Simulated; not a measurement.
# CHNS (isothiocyanic acid): HSE06/STO-3G

What is the electronic atomisation energy of CHNS (isothiocyanic acid) at HSE06/STO-3G? 

Program for the calculation: unnamed code.

62 further runs of the same task are left out: 2 that didn't finish, 60 set aside as unsound or not needed.

### Step 1. Starting point

CHNS has 4 atoms, charge 0, and is taken as a singlet. As SMILES, `N=C=S`. Geometry: relaxed at PBE0-D4/def2-TZVP.

Bond lengths: N1–C2 1.197 Å, C2–S3 1.563 Å, N1–H4 1.004 Å. Angles: N1–C2–S3 174.4°, C2–N1–H4 132.5°.

### Step 2. The energy at HSE06/STO-3G

Input file job.yaml:

```yaml
basis:
  gaussian: {orbitals: STO-3G}
crystal:
  periodic: [false, false, false]
  atoms:
    - symbol: N
      position_ang: [-0.250070, 0.634650, -0.475270]
    - symbol: C
      position_ang: [0.306250, -0.206190, 0.170680]
    - symbol: S
      position_ang: [1.162880, -1.237190, 0.975330]
    - symbol: H
      position_ang: [-1.219070, 0.808720, -0.670740]
hamiltonian: {xc: {name: HSE06}}
accuracy: high
```

The run is started by

```bash
dft run job.yaml --threads 1 --pin off --max-ram 3480MiB --events-out events.jsonl --progress --plain --runs-dir runs
```

The program printed:

```text
Warning: RAYON_NUM_THREADS=1 ignored (pool sized by the plan → 1); use --threads N
Functional definition: HSE06
  name "HSE06"
  parameter a = 0.25
  parameter omega = 0.11/bohr
  exchange = pbe_x - a*pbe_x_sr(omega) + a*exact_x_sr(omega)
  correlation = pbe_c
347 factors; integrals over basis functions are off by at most 2.3e-8 eV
54 factors; integrals over basis functions are off by at most 1.5e-9 eV
mean field evaluation 1: about -13217.0515 eV, gradient 2.0e1 eV
mean field evaluation 2: about -13212.2810 eV, gradient 4.9e1 eV
mean field evaluation 4: about -13218.1764 eV, gradient 2.1e0 eV
mean field evaluation 8: about -13218.1539 eV, gradient 1.2e-2 eV
mean field evaluation 16: about -13218.1539 eV, gradient 1.4e-7 eV
mean field -13218.15386169 eV, -485.7581948306 hartree, gradient 1.6e-8 eV, S^2 0.000000; 0 other end points of the search recorded, 0 dependent functions left out
reference -13218.15386319 eV, -485.7581948857 hartree; 15, 15 occupied and 5, 5 virtual orbitals, 347 factors
Total energy: -13218.15386319 eV, -485.7581948857 hartree
```

Wall time 1.3 s (1 thread of Arm Neoverse V1, shared host); peak memory 0.09 GiB.

### Step 3. The C atom at the same level

Input file molecule.yaml:

```yaml
basis:
  gaussian:
    orbitals: STO-3G
crystal:
  periodic: [false, false, false]
  atoms:
    - {symbol: C, position_ang: [0.000000, 0.000000, 0.000000]}
magnetization:
  spin_polarized: true
  initial_magnetization: 2
hamiltonian:
  xc: hse06
accuracy: high
```

Run the same way, it converges to -37.30100 Eh (log not shown).

### Step 4. The H atom

Input file in.yaml:

```yaml
crystal:
  periodic: [false, false, false]
  atoms:
    - {symbol: H, position_ang: [0.000000, 0.000000, 0.000000]}
basis:
  gaussian:
    orbitals: STO-3G
magnetization:
  spin_polarized: true
  initial_magnetization: 1
hamiltonian:
  xc: hse06
accuracy: high
```

Run the same way, it converges to -0.46620 Eh (log not shown).

### Step 5. The N atom, same level

Input file in.yaml:

```yaml
crystal:
  periodic: [false, false, false]
  atoms:
    - {symbol: N, position_ang: [0.000000, 0.000000, 0.000000]}
basis:
  gaussian:
    orbitals: STO-3G
magnetization:
  spin_polarized: true
  initial_magnetization: 3
hamiltonian:
  xc: hse06
accuracy: high
```

The run is started by

```bash
dft run in.yaml --threads 1 --pin off --max-ram 3480MiB --events-out events.jsonl --progress --plain --runs-dir runs
```

The program printed (excerpt; [...] marks lines left out):

```text
Warning: RAYON_NUM_THREADS=1 ignored (pool sized by the plan → 1); use --threads N
[... 6 set-up lines as earlier in the session ...]
15 factors; integrals over basis functions are off by at most 1.1e-9 eV
13 factors; integrals over basis functions are off by at most 2.7e-10 eV
mean field evaluation 1: about -1464.9565 eV, gradient 5.6e-10 eV
mean field evaluation 2: about -1464.9563 eV, gradient 1.4e-9 eV
mean field -1464.95630955 eV, -53.8361513930 hartree, gradient 0.0e0 eV, S^2 3.750000; 0 other end points of the search recorded, 0 dependent functions left out
reference -1464.95631042 eV, -53.8361514248 hartree; 5, 2 occupied and 0, 3 virtual orbitals, 15 factors
Total energy: -1464.95631042 eV, -53.8361514248 hartree
```

It took 0.28 s on 1 thread of Arm Neoverse V1, shared host.

### Step 6. The S atom

Input file input.yaml:

```yaml
crystal:
  periodic: [false, false, false]
  atoms:
    - {symbol: S, position_ang: [0.000000, 0.000000, 0.000000]}
basis:
  gaussian: {orbitals: STO-3G}
magnetization: {spin_polarized: true, initial_magnetization: 2}
hamiltonian: {xc: {name: HSE06}}
accuracy: high
```

The run is started by

```bash
dft run input.yaml --threads 1 --pin off --max-ram 3480MiB --events-out events.jsonl --progress --plain --runs-dir runs
```

The program printed (excerpt; [...] marks lines left out):

```text
Warning: RAYON_NUM_THREADS=1 ignored (pool sized by the plan → 1); use --threads N
[... 6 set-up lines as earlier in the session ...]
42 factors; integrals over basis functions are off by at most 2.4e-9 eV
14 factors; integrals over basis functions are off by at most 9.4e-10 eV
mean field evaluation 1: about -10708.7324 eV, gradient 2.1e-1 eV
mean field evaluation 2: about -10708.7324 eV, gradient 1.4e-4 eV
mean field evaluation 4: about -10708.7327 eV, gradient 6.7e-7 eV
mean field evaluation 8: about -10708.7327 eV, gradient 4.5e-10 eV
mean field -10708.73267258 eV, -393.5386670775 hartree, gradient 4.5e-10 eV, S^2 2.000000; 0 other end points of the search recorded, 0 dependent functions left out
reference -10708.73267352 eV, -393.5386671121 hartree; 9, 7 occupied and 0, 2 virtual orbitals, 42 factors
Total energy: -10708.73267352 eV, -393.5386671121 hartree
```

Wall time 0.52 s (1 thread of Arm Neoverse V1, shared host).

### Step 7. Outcome

Level: HSE06/STO-3G.

| quantity | value |
| --- | --- |
| molecule: total energy | -485.75819 Eh |
| C atom: total energy | -37.30100 Eh |
| C atom: ⟨S²⟩ | 2.000 |
| H atom: total energy | -0.46620 Eh |
| H atom: ⟨S²⟩ | 0.750 |
| N atom: total energy | -53.83615 Eh |
| N atom: ⟨S²⟩ | 3.750 |
| S atom: total energy | -393.53867 Eh |
| S atom: ⟨S²⟩ | 2.000 |
| electronic atomisation energy | 16.767 eV |

**Reading.** Taking the molecule apart into free atoms costs 16.77 eV (1618 kJ/mol), before zero-point energy and without spin-orbit coupling. In a minimal basis such a difference can be off by several eV, whatever the method.
